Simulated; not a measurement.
**GaO5: from a guess to a relaxed structure**

Where does this trial cell of GaO5 go when cell and atoms are let free?

Method: DFT PBE, scalar-relativistic, plane waves, PAW.

**1. The structure to begin with**

Symmetry: P-43m, No. 215, cubic system. Conventional cell: a = 4.187 Å, b = 4.187 Å, c = 4.187 Å, α = 90.00°, β = 90.00°, γ = 90.00°. Ga (site symmetry -43m) is surrounded by 4 O at 1.92 Å. Around O (site symmetry -43m) lie 4 O at 1.71 Å. Around O (site symmetry 3m) lie 1 O at 1.71 Å and 1 Ga at 1.92 Å.

As a file:

```cif
data_structure
_symmetry_space_group_name_H-M 'P 1'
_symmetry_Int_Tables_number 1
_cell_length_a 4.1866
_cell_length_b 4.1866
_cell_length_c 4.1866
_cell_angle_alpha 90.000
_cell_angle_beta 90.000
_cell_angle_gamma 90.000
_cell_volume 73.38
loop_
_atom_site_label
_atom_site_type_symbol
_atom_site_fract_x
_atom_site_fract_y
_atom_site_fract_z
_atom_site_occupancy
Ga1 Ga 0.50000 0.50000 0.50000 1
O1 O 0.00000 0.00000 0.00000 1
O2 O 0.23571 0.23571 0.23571 1
O3 O 0.76429 0.76429 0.23571 1
O4 O 0.76429 0.23571 0.76429 1
O5 O 0.23571 0.76429 0.76429 1
```

Recipe of the guess: random cell by space group and Wyckoff sites (P-43m, No. 215). The dimensions are guesses.

**2. Probe: one point on a coarse mesh**

The input, input.yaml:

```yaml
crystal:
  lattice:
    - [4.18656936, 0.0, 0.0]
    - [0.0, 4.18656936, 0.0]
    - [0.0, 0.0, 4.18656936]
  atoms:
    - { symbol: Ga, position: [0.5, 0.5, 0.5] }
    - { symbol: O, position: [0.0, 0.0, 0.0] }
    - { symbol: O, position: [0.23570527, 0.23570527, 0.23570527] }
    - { symbol: O, position: [0.76429473, 0.76429473, 0.23570527] }
    - { symbol: O, position: [0.76429473, 0.23570527, 0.76429473] }
    - { symbol: O, position: [0.23570527, 0.76429473, 0.76429473] }
basis:
  ecutwfc: 420
kpoints:
  mp_grid: { grid: [4, 4, 4] }
hamiltonian:
  xc: pbe
scf:
  occupations: { method: gaussian, width: 0.1 }
  lower_state_search: "off"
output:
  forces: true
  stress: true
  eigenvalues: true
```

Launch:

```
> dft run input.yaml --threads 1 --pin off --max-ram 2560MiB --backend cpu --events-out ev --progress --plain --runs-dir out
```

What it wrote, shortened:

```text
Warning: RAYON_NUM_THREADS=1 ignored (pool sized by the plan → 1); use --threads N
[...]
Pseudopotentials: kind: paw
Pseudopotential: Ga, paw, valence charge 13, recommended cutoff 420 eV (normal), Ga.paw
Pseudopotential: O, paw, valence charge 6, recommended cutoff 420 eV (normal), O.paw
Functional definition: PBE
[...]
Crystal: 6 atoms, lattice volume = 73.380 Å³
Basis set: ecut = 420 eV, 1365 PW (Γ), exchange–correlation on 60×60×60 points (8 copies of the dense FFT grid, shifted against one another)
Bands: 28, of which v1, the nominal top of the filled ones, is band 22 counted from 1 (21 counted from 0)
Symmetry: 24 space group operations
Space group: P-43m (ITA 215), of the structure as read, at distance tolerance 4.2e-5 Å
k-points: 10 of 64 (time reversal used)
[...]
SCF iter   1: F=—  HF=-6602.841645 eV  |F-HF|=—  |Δ(HF+E_count)|=         —  Δρ=9.00e-3  dr2=2.07e-2  ethr=1.77e-3  ⟨swp⟩=6.0  Hψ=1129  notcnv=0
[...]
SCF iter   7: F=-6602.840130 eV  HF=-6602.840130 eV  |F-HF|=4.64e-9  |Δ(HF+E_count)|=   4.44e-8  Δρ=7.83e-6  dr2=2.80e-8  ethr=2.33e-10  ⟨swp⟩=6.5  Hψ=1260  notcnv=0
[...]
SCF converged after 7 iterations
Free energy (F): -6602.840130 eV
[...]
E sigma→0 (E₀):  -6602.816382 eV
Entropy (-TS):   -0.047496 eV (-7.916 meV/atom)
Fermi energy:    2.636466 eV
[...]
--- Forces (eV/Å), atoms counted from 1 ---
  atom   1  Ga    -0.00000000    -0.00000000     0.00000000
  atom   2  O      0.00000000     0.00000000     0.00000000
  atom   3  O      0.04474746     0.04474746     0.04474746
  atom   4  O     -0.04474746    -0.04474746     0.04474746
  atom   5  O     -0.04474746     0.04474746    -0.04474746
  atom   6  O      0.04474746    -0.04474746    -0.04474746
[...]
--- Stress (GPa, compression-positive) ---
       -5.812998       0.000000       0.000000
        0.000000      -5.812998       0.000000
        0.000000       0.000000      -5.812998
  P = ⅓ Tr σ = -5.8130 GPa (-58.130 kbar)
--- Band table (eV; the first three rows and the last of 10) ---
  k-point 0: bands = ["-18.6861", "-13.9889", "-13.9889", "-13.9889", "-12.7616", "-10.8114", "-10.8114", "-10.6399", "-10.6399", "-10.6399", "-3.4207", "-3.4207", "-3.4207", "-0.7669", "0.3548", "0.3548", "2.1248", "2.1248", "2.1248", "2.6415", "2.6415", "2.6415", "4.0350", "4.0350", [...]
[...]
```

Wall time 4.1 s (1 thread of Intel Xeon at 2.50GHz (Skylake/Cascade Lake), shared host); peak memory 0.32 GiB.

Read-out: pressure -5.8 GPa, largest force 0.08 eV/Å, gap on this mesh none (metal). A guess like this is first relaxed loosely on the coarse mesh.

**3. Spin check on a coarse mesh**

The input, input.yaml:

```yaml
crystal:
  lattice:
    - [4.18656936, 0.0, 0.0]
    - [0.0, 4.18656936, 0.0]
    - [0.0, 0.0, 4.18656936]
  atoms:
    - { symbol: Ga, position: [0.5, 0.5, 0.5] }
    - { symbol: O, position: [0.0, 0.0, 0.0], spin: 1.0 }
    - { symbol: O, position: [0.23570527, 0.23570527, 0.23570527], spin: 1.0 }
    - { symbol: O, position: [0.76429473, 0.76429473, 0.23570527], spin: 1.0 }
    - { symbol: O, position: [0.76429473, 0.23570527, 0.76429473], spin: 1.0 }
    - { symbol: O, position: [0.23570527, 0.76429473, 0.76429473], spin: 1.0 }
basis:
  ecutwfc: 420
kpoints:
  mp_grid: { grid: [4, 4, 4] }
hamiltonian:
  xc: pbe
scf:
  occupations: { method: gaussian, width: 0.1 }
  lower_state_search: "off"
output:
  forces: true
  stress: true
  eigenvalues: true
  populations: true
magnetization:
  spin_polarized: true
```

Launch:

```
> dft run input.yaml --threads 1 --pin off --max-ram 2560MiB --backend cpu --events-out ev --progress --plain --runs-dir out
```

What it wrote, shortened:

```text
[...]
SCF converged after 19 iterations
Magnetization: 1.1166 μB (22.0583 up, 20.9417 down)
Absolute magnetization: 1.4380 μB (∫|ρ↑−ρ↓|, with the PAW one-centre terms)
Spin contamination: 0.0281 ħ² per cell (⟨S²⟩ above its minimum at these occupations)
Per-site moments (μB) at R_I (Å): [(-0.005845779377322887, 0.7905536977136546), (-0.09991023314334033, 0.7050374132283882), (0.255787431298869, 0.7050374132283884), (0.25578743129886883, 0.7050374132283882), (0.25578743129886894, 0.7050374132283882), (0.2557874312988686, 0.7050374132283882)]
Free energy (F): -6602.917508 eV
[...]
E sigma→0 (E₀):  -6602.899005 eV
Entropy (-TS):   -0.037004 eV (-6.167 meV/atom)
Fermi energy:    2.817720 eV
[...]
--- Forces (eV/Å), atoms counted from 1 ---
  atom   1  Ga    -0.00000000     0.00000000     0.00000000
  atom   2  O      0.00000000    -0.00000000     0.00000000
  atom   3  O      0.08026322     0.08026322     0.08026322
  atom   4  O     -0.08026322    -0.08026322     0.08026322
  atom   5  O     -0.08026322     0.08026322    -0.08026322
  atom   6  O      0.08026322    -0.08026322    -0.08026322
[...]
--- Stress (GPa, compression-positive) ---
       -5.040442       0.000000      -0.000000
        0.000000      -5.040442       0.000000
       -0.000000       0.000000      -5.040442
  P = ⅓ Tr σ = -5.0404 GPa (-50.404 kbar)
--- Band table (eV; the first three rows and the last of 20) ---
[...]
--- Löwdin populations: 6 sites ---
  site symbol       q [e]    m [muB]
     0     Ga     12.0043    -0.0588
     1      O      5.6653    -0.1210
     2      O      6.2977     0.3260
     3      O      6.2977     0.3260
     4      O      6.2977     0.3260
     5      O      6.2977     0.3260
  spilling = 0.003248 (of n_electrons = 43.000000)
```

It took 16 s on 1 thread of Intel Xeon at 2.50GHz (Skylake/Cascade Lake), shared host; peak memory 0.34 GiB.

Per atom:

```csv
atom,moment in the atom's sphere (μB),Löwdin electrons
Ga1,-0.01,12.00
O2,-0.10,5.67
O3,0.26,6.30
O4,0.26,6.30
O5,0.26,6.30
O6,0.26,6.30
```

The same cell is solved with trial moments on O. The largest site moment that stays is 0.26 μB and the cell's total 1.12 μB. The workflow keeps spin only above 0.25 μB on a site, so spin is kept from here on.

**4. Rough relaxation on the coarse mesh**

input.yaml: that of step 3 with these lines changed.

```diff
@@ -28 +28,6 @@
   spin_polarized: true
+relax:
+  adjacent_minimum: "off"
+  f_tol: 0.04
+  max_steps: 70
+  cell: { stress_tol: 0.4 }
```

Launch:

```
> dft run input.yaml --threads 1 --pin off --max-ram 2560MiB --backend cpu --events-out ev --progress --plain --runs-dir out
```

What it wrote:

```text
Warning: RAYON_NUM_THREADS=1 ignored (pool sized by the plan → 1); use --threads N
Engine: dft, x86_64-unknown-linux-gnu
[... 4 set-up lines as earlier in the session ...]
  parameter kappa = 0.804
  parameter beta = 0.06672455060314922
  exchange = pbe_x(kappa = kappa, mu = beta*pi^2/3)
  correlation = pbe_c(beta = beta)
Crystal: 6 atoms, lattice volume = 73.380 Å³
Basis set: ecut = 420 eV, 1365 PW (Γ), exchange–correlation on 60×60×60 points (8 copies of the dense FFT grid, shifted against one another)
Bands: 30, of which v1, the nominal top of the filled ones, is band 22 counted from 1 (21 counted from 0)
[... 2 set-up lines as earlier in the session ...]
Magnetic group: BNS 215.70 (UNI 1572), of the structure as read, at distance tolerance 4.2e-5 Å
k-points: 10 of 64 (time reversal used)
Non-local potential: Ga, projectors of the file, l = 0: 2, l = 1: 2, l = 2: 3, l = 3: 1
Non-local potential: O, projectors of the file, l = 0: 2, l = 1: 2, l = 2: 1
PAW form: soft (Blöchl's): semilocal exchange-correlation on the pseudo side does not see the compensation charge
PAW one-centre angular grid: Ga, 590 points (default); XC on 64 Gauss nodes
PAW one-centre angular grid: O, 110 points (default); XC on 64 Gauss nodes
Initial density: superposition of atomic densities (chi_scale 0.1, normalization cell, long waves kept (reshape's long-wave potential 0.11 eV rms))
Starting moments: Σ|m| = 5 μB on 5 of 6 sites
Initial wavefunctions: pseudopotential atomic-orbital guess
Functional: x = pbe(κ = 0.804, μ = 0.2195149727645171), c = pbe(β = 0.06672455060314922)
SCF iter   1: F=—  HF=-6608.342321 eV  |F-HF|=—  |Δ(HF+E_count)|=         —  Δρ=1.32e-1 (↑1.32e-1 ↓1.09e-1)  dr2=4.06e1  dr2_m=2.44e0  M=1.000 μB ∫|m|=1.375 μB  β_m=0.30  ethr=3.10e-3  ⟨swp⟩=5.4  Hψ=2284  notcnv=0
preconditioner: auto → Kerker (q_TF=auto, 2.496 Å⁻¹)  [metal: Δε(μ)=0.085 eV  Ē_g=15.969 eV  σ=0.100 eV  W_gap=0.43  n_scr=18 (ndim 8)  ℏωp=28.4 eV  f_vac=0.000  D(μ)=4.59/eV (n_scr^D=56)]
spin=Collinear: Kerker preconditioning applied to the charge; magnetization (m = ρ↑ − ρ↓) channel mixes plain (no charge-response kernel on spin).
SCF iter   2: F=—  HF=-6603.268954 eV  |F-HF|=—  |Δ(HF+E_count)|=    5.07e0  Δρ=5.59e-2 (↑5.59e-2 ↓4.06e-2)  dr2=2.26e0  dr2_m=6.98e-1  M=1.739 μB ∫|m|=1.880 μB  β_m=0.30  ethr=3.10e-3  ⟨swp⟩=3.0  Hψ=1414  notcnv=0  defer=33
SCF iter   3: F=—  HF=-6603.069907 eV  |F-HF|=—  |Δ(HF+E_count)|=   1.99e-1  Δρ=4.00e-2 (↑4.00e-2 ↓2.89e-2)  dr2=1.30e0  dr2_m=4.60e-1  M=1.563 μB ∫|m|=1.693 μB  β_m=0.30  ethr=3.10e-3  ⟨swp⟩=2.1  Hψ=885  notcnv=0  defer=29
SCF iter   4: F=—  HF=-6602.795341 eV  |F-HF|=—  |Δ(HF+E_count)|=   2.75e-1  Δρ=2.52e-2 (↑1.54e-2 ↓2.52e-2)  dr2=1.35e-1  dr2_m=2.40e-1  M=1.569 μB ∫|m|=1.677 μB  β_m=0.30  ethr=3.03e-3  ⟨swp⟩=2.5  Hψ=890  notcnv=0  defer=29
SCF iter   5: F=—  HF=-6602.854333 eV  |F-HF|=—  |Δ(HF+E_count)|=   5.90e-2  Δρ=1.92e-2 (↑1.92e-2 ↓1.55e-2)  dr2=2.56e-1  dr2_m=1.54e-1  M=1.476 μB ∫|m|=1.571 μB  β_m=0.30  ethr=3.14e-4  ⟨swp⟩=2.0  Hψ=1317  notcnv=0  defer=32
SCF iter   6: F=—  HF=-6602.861956 eV  |F-HF|=—  |Δ(HF+E_count)|=   7.62e-3  Δρ=1.29e-2 (↑9.25e-3 ↓1.29e-2)  dr2=3.48e-2  dr2_m=7.30e-2  M=1.548 μB ∫|m|=1.625 μB  β_m=0.30  ethr=3.14e-4  ⟨swp⟩=2.8  Hψ=1020  notcnv=0  defer=32
SCF iter   7: F=—  HF=-6602.885273 eV  |F-HF|=—  |Δ(HF+E_count)|=   2.33e-2  Δρ=1.27e-2 (↑1.27e-2 ↓8.49e-3)  dr2=5.70e-2  dr2_m=6.37e-2  M=1.397 μB ∫|m|=1.486 μB  β_m=0.30  ethr=8.08e-5  ⟨swp⟩=2.0  Hψ=1175  notcnv=0  defer=32
SCF iter   8: F=—  HF=-6602.891101 eV  |F-HF|=—  |Δ(HF+E_count)|=   5.83e-3  Δρ=7.11e-3 (↑6.91e-3 ↓7.11e-3)  dr2=7.13e-4  dr2_m=3.28e-2  M=1.421 μB ∫|m|=1.502 μB  β_m=1.00  ethr=8.08e-5  ⟨swp⟩=2.0  Hψ=751  notcnv=0  defer=32
SCF iter   9: F=—  HF=-6602.905881 eV  |F-HF|=—  |Δ(HF+E_count)|=   1.48e-2  Δρ=3.95e-3 (↑3.95e-3 ↓3.18e-3)  dr2=4.42e-3  dr2_m=7.54e-3  M=1.265 μB ∫|m|=1.419 μB  β_m=0.30  ethr=1.66e-6  ⟨swp⟩=2.0  Hψ=1009  notcnv=0  defer=32
SCF iter  10: F=—  HF=-6602.909351 eV  |F-HF|=—  |Δ(HF+E_count)|=   3.47e-3  Δρ=2.95e-3 (↑2.47e-3 ↓2.95e-3)  dr2=1.42e-3  dr2_m=4.63e-3  M=1.267 μB ∫|m|=1.434 μB  β_m=0.30  ethr=1.66e-6  ⟨swp⟩=2.0  Hψ=980  notcnv=0  defer=32
Mixer restart at iter 10: flushing history
spin-set hold released at iteration 10 (site moments contracting): the magnetisation degrees of freedom join the quasi-Newton model from the next iteration; the mixer history was flushed
SCF iter  11: F=—  HF=-6602.911609 eV  |F-HF|=—  |Δ(HF+E_count)|=   2.26e-3  Δρ=3.12e-3 (↑3.12e-3 ↓2.64e-3)  dr2=1.01e-3  dr2_m=5.37e-3  M=1.217 μB ∫|m|=1.415 μB  β_m=0.65  ethr=1.66e-6  ⟨swp⟩=2.1  Hψ=772  notcnv=0  defer=32
SCF iter  12: F=—  HF=-6602.914890 eV  |F-HF|=—  |Δ(HF+E_count)|=   3.28e-3  Δρ=2.29e-3 (↑1.92e-3 ↓2.29e-3)  dr2=5.12e-4  dr2_m=2.86e-3  M=1.186 μB ∫|m|=1.418 μB  β_m=0.25  ethr=1.66e-6  ⟨swp⟩=2.0  Hψ=868  notcnv=0  defer=32
SCF iter  13: F=—  HF=-6602.916471 eV  |F-HF|=—  |Δ(HF+E_count)|=   1.58e-3  Δρ=1.50e-3 (↑1.38e-3 ↓1.50e-3)  dr2=8.10e-5  dr2_m=1.38e-3  M=1.151 μB ∫|m|=1.415 μB  β_m=0.71  ethr=1.19e-6  ⟨swp⟩=2.2  Hψ=954  notcnv=0  defer=32
SCF iter  14: F=—  HF=-6602.917541 eV  |F-HF|=—  |Δ(HF+E_count)|=   1.07e-3  Δρ=4.55e-4 (↑3.32e-4 ↓4.55e-4)  dr2=6.54e-5  dr2_m=8.86e-5  M=1.115 μB ∫|m|=1.429 μB  β_m=0.81  ethr=1.88e-7  ⟨swp⟩=2.1  Hψ=1016  notcnv=0  defer=32
SCF iter  15: F=—  HF=-6602.917496 eV  |F-HF|=—  |Δ(HF+E_count)|=   4.54e-5  Δρ=2.09e-4 (↑1.41e-4 ↓2.09e-4)  dr2=6.46e-6  dr2_m=1.95e-5  M=1.118 μB ∫|m|=1.433 μB  β_m=0.91  ethr=1.52e-7  ⟨swp⟩=2.5  Hψ=1051  notcnv=0  defer=32
SCF iter  16: F=—  HF=-6602.917505 eV  |F-HF|=—  |Δ(HF+E_count)|=   9.78e-6  Δρ=9.01e-5 (↑9.01e-5 ↓6.97e-5)  dr2=1.23e-6  dr2_m=4.08e-6  M=1.118 μB ∫|m|=1.439 μB  β_m=0.91  ethr=1.50e-8  ⟨swp⟩=2.0  Hψ=984  notcnv=0  defer=32
iter 17 did not close the SCF: its close was put off for a magnetic moment that had not settled (scf_convergence_deferred on its scf_iter line)
SCF iter  17: F=-6602.917508 eV  HF=-6602.917508 eV  |F-HF|=1.48e-8  |Δ(HF+E_count)|=   2.17e-6  Δρ=1.02e-5 (↑1.02e-5 ↓9.02e-6)  dr2=5.13e-8  dr2_m=5.20e-8  M=1.117 μB ∫|m|=1.441 μB  β_m=0.96  ethr=2.33e-10  ⟨swp⟩=8.3  Hψ=2765  notcnv=0
iter 18 did not close the SCF: its close was put off for a magnetic moment that had not settled (scf_convergence_deferred on its scf_iter line)
SCF iter  18: F=-6602.917508 eV  HF=-6602.917508 eV  |F-HF|=1.50e-8  |Δ(HF+E_count)|=   2.69e-8  Δρ=4.81e-6 (↑2.21e-6 ↓4.81e-6)  dr2=2.19e-8  dr2_m=4.15e-9  M=1.117 μB ∫|m|=1.441 μB  β_m=0.91  ethr=1.19e-10  ⟨swp⟩=1.6  Hψ=1820  notcnv=0
SCF iter  19: F=-6602.917508 eV  HF=-6602.917508 eV  |F-HF|=1.16e-10  |Δ(HF+E_count)|=   2.07e-9  Δρ=1.65e-6 (↑1.65e-6 ↓1.16e-6)  dr2=1.58e-9  dr2_m=1.10e-9  M=1.117 μB ∫|m|=1.441 μB  ethr=5.09e-11  ⟨swp⟩=1.3  Hψ=1692  notcnv=0
SCF 1 converged in 19 iterations: F = -6602.917508 eV  dr2 = 1.58e-9
relax step   1: F+E_penalty+E_count = -6602.91750760 eV  Δ(F+E_penalty+E_count) = +0.000e0 eV  max|allowed force component| = 8.026e-2 eV/Å  Δτ_max = 0.0000 Å  P = -5.040 GPa  Ω = 73.380 Å³  (19 SCF iters, dr2 threshold 1.00e-7 eV, accepted)
[... 18 lines left out ...]
relax step   2: F+E_penalty+E_count = -6602.97654919 eV  Δ(F+E_penalty+E_count) = -5.904e-2 eV  max|allowed force component| = 5.087e-2 eV/Å  Δτ_max = 0.0004 Å  P = -2.690 GPa  Ω = 71.396 Å³  energy of the carried Pulay correction = +1.067e-2 eV  (8 SCF iters, dr2 threshold 6.00e-7 eV, accepted)
[... 15 lines left out ...]
relax step   3: F+E_penalty+E_count = -6603.00546942 eV  Δ(F+E_penalty+E_count) = -2.892e-2 eV  max|allowed force component| = 3.417e-4 eV/Å  Δτ_max = 0.0018 Å  P = +0.222 GPa  Ω = 69.269 Å³  energy of the carried Pulay correction = +2.245e-2 eV  (8 SCF iters, dr2 threshold 6.00e-7 eV, accepted)
[... 13 lines left out ...]
relax step   4: F+E_penalty+E_count = -6602.98805765 eV  Δ(F+E_penalty+E_count) = +1.741e-2 eV  max|allowed force component| = 6.947e-4 eV/Å  Δτ_max = 0.0000 Å  P = -0.216 GPa  Ω = 69.269 Å³  stress off target by 2.16e-1 GPa  SCF on the basis re-selected at this cell (its energy is not comparable with the rows above)  (7 SCF iters)
basis re-selected at this cell: Δ(F+E_penalty+E_count) = +1.741e-2 eV, ΔP = -0.438 GPa vs the last step (what re-selecting the basis moved, of the pressure what is left beyond the Pulay correction that the steps carried, after the strain that the cell walked since its last selection, with what the two solves' SCF thresholds leave and, on support functions, any second-order correction that the steps lacked; it is no measure of the basis error at this ecutwfc). This SCF's stress stands 2.16e-1 GPa from its target on what of the cell is left free (relax.cell.stress_tol is 4.00e-1 GPa) and its largest allowed force component is 6.95e-4 eV/Å (relax.f_tol is 4.00e-2 eV/Å): within both
SCF converged after 7 iterations
Magnetization: 1.0605 μB (22.0303 up, 20.9697 down)
Absolute magnetization: 1.3102 μB (∫|ρ↑−ρ↓|, with the PAW one-centre terms)
Spin contamination: 0.0188 ħ² per cell (⟨S²⟩ above its minimum at these occupations)
Per-site moments (μB) at R_I (Å): [(-0.0013759241818823947, 0.7746079157401634), (-0.07547523408245504, 0.6925211430879424), (0.23549127885639165, 0.6925211430879424), (0.23549127885639162, 0.6925211430879427), (0.23549127885639165, 0.6925211430879427), (0.23549127885639146, 0.6925211430879427)]
Free energy (F): -6602.988058 eV
Harris-Foulkes:  -6602.988058 eV  (|F-HF|=3.65e-10)
Internal energy: -6602.958246 eV  (E = F + TS)
E sigma→0 (E₀):  -6602.973152 eV
Entropy (-TS):   -0.029812 eV (-4.969 meV/atom)
Fermi energy:    3.449819 eV
--- Per-component energies (eV) ---
  E_band       = -227.796002
  E_kinetic    = 963.504408
  E_local      = -3792.458926  (includes V_loc(G=0)·N_el)
  E_nonlocal   = 671.438651
  E_hartree    = 1517.274502
  E_xc         = -427.295934
  E_vxc        = -514.555354  (∫ρ·V_xc dr)
  E_paw        = -2776.948445  (= ΣΔE_a)
  E_vpaw       = -590.283980  (= ΣTr[D̂ρ^β])
  E_aug_tail   = 0.011012  (compensation charges beyond the density's cutoff)
  E_ewald      = -2758.483513
  E_smearing   = -0.029812  (= −TS)
  E_closure    = -0.000000  (closes the sum)
  Σ components = -6602.988058   (vs F -6602.988058, Δ=0.00e0)
--- Forces (eV/Å), atoms counted from 1 ---
  atom   1  Ga    -0.00000000    -0.00000000    -0.00000000
  atom   2  O      0.00000000     0.00000000     0.00000000
  atom   3  O      0.00069468     0.00069468     0.00069468
  atom   4  O     -0.00069468    -0.00069468     0.00069468
  atom   5  O     -0.00069468     0.00069468    -0.00069468
  atom   6  O      0.00069468    -0.00069468    -0.00069468
  max |Σ_I F_I| component: 4.39e-17 eV/Å
--- Stress (GPa, compression-positive) ---
       -0.216229      -0.000000       0.000000
       -0.000000      -0.216229      -0.000000
        0.000000      -0.000000      -0.216229
  P = ⅓ Tr σ = -0.2162 GPa (-2.162 kbar)
--- Band table (eV; the first three rows and the last of 20) ---
  k-point 0 ↑: bands = ["-18.5363", "-13.7316", "-13.7316", "-13.7316", "-12.3731", "-10.1197", "-10.1197", "-9.9634", "-9.9634", "-9.9634", "-3.1038", "-3.1038", "-3.1038", "-0.0762", "0.5681", "0.5681", "2.4420", "2.4420", "2.4420", "3.0431", "3.0431", "3.0431", "4.7577", "4.7577", "4.7577", "9.2567", "13.3428", "13.3428", "13.3428", "15.5414"]
[... 3 lines left out ...]
--- Relaxed structure (3 steps of the walk, 3 accepted, 1 SCFs on fresh bases) ---
  F+E_penalty+E_count = -6602.98805765 eV   max|allowed force component| = 6.947e-4 eV/Å   (the final SCF, on the basis selected at the relaxed cell)
  cell:  # Å, volume = 69.2694 Å³
    - [4.1068962766076575, 5.135813185032629e-34, 7.703719777548943e-34]
    - [3.851859888774472e-34, 4.1068962766076575, 3.04136437051151e-33]
    - [7.703719777548943e-34, 3.04136437051151e-33, 4.1068962766076575]
  atoms:
    - { symbol: Ga, position: [0.5, 0.5, 0.5] }
    - { symbol: O, position: [-6.4742876521073925e-21, -1.2948575304213664e-20, -2.15809588403569e-21] }
    - { symbol: O, position: [0.23601234633069892, 0.23601234633069892, 0.23601234633069892] }
    - { symbol: O, position: [0.763987653669301, 0.763987653669301, 0.23601234633069892] }
    - { symbol: O, position: [0.763987653669301, 0.23601234633069892, 0.763987653669301] }
    - { symbol: O, position: [0.23601234633069892, 0.763987653669301, 0.763987653669301] }
--- Löwdin populations: 6 sites ---
  site symbol       q [e]    m [muB]
     0     Ga     11.9919    -0.0487
     1      O      5.6389    -0.0925
     2      O      6.3056     0.3020
     3      O      6.3056     0.3020
     4      O      6.3056     0.3020
     5      O      6.3056     0.3020
  spilling = 0.003420 (of n_electrons = 43.000000)
```

Wall time 41 s (1 thread of Intel Xeon at 2.50GHz (Skylake/Cascade Lake), shared host); peak memory 0.38 GiB.

Relaxation path:

```csv
step,E - E(step 1) (eV/cell),largest force component (eV/Å),pressure (GPa),volume (Å³)
1,0.0000,0.0803,-5.04,73.38
2,-0.0590,0.0509,-2.69,71.40
3,-0.0880,0.0003,0.22,69.27
4,-0.0705,0.0007,-0.22,69.27
```

Step 1 is the start. Step 4 repeats the geometry before it on a plane-wave basis chosen anew for that cell, so its energy need not be comparable with the rows above.

|  | before | after | change |
| --- | --- | --- | --- |
| a (Å) | 4.187 | 4.107 | -1.9 % |
| b (Å) | 4.187 | 4.107 | -1.9 % |
| c (Å) | 4.187 | 4.107 | -1.9 % |
| volume (Å³/atom) | 12.23 | 11.54 | -5.6 % |
| shortest distance (Å) | 1.709 | 1.679 | -1.8 % |
| space group (0.01 Å) | P-43m | P-43m | same |

Forces and stress were held to the start's 24 operations: a distortion of lower symmetry was not tested.

Per atom:

```csv
atom,moment in the atom's sphere (μB),Löwdin electrons
Ga1,0.00,11.99
O2,-0.08,5.64
O3,0.24,6.31
O4,0.24,6.31
O5,0.24,6.31
O6,0.24,6.31
```

(Continued in part 2 of 2.)
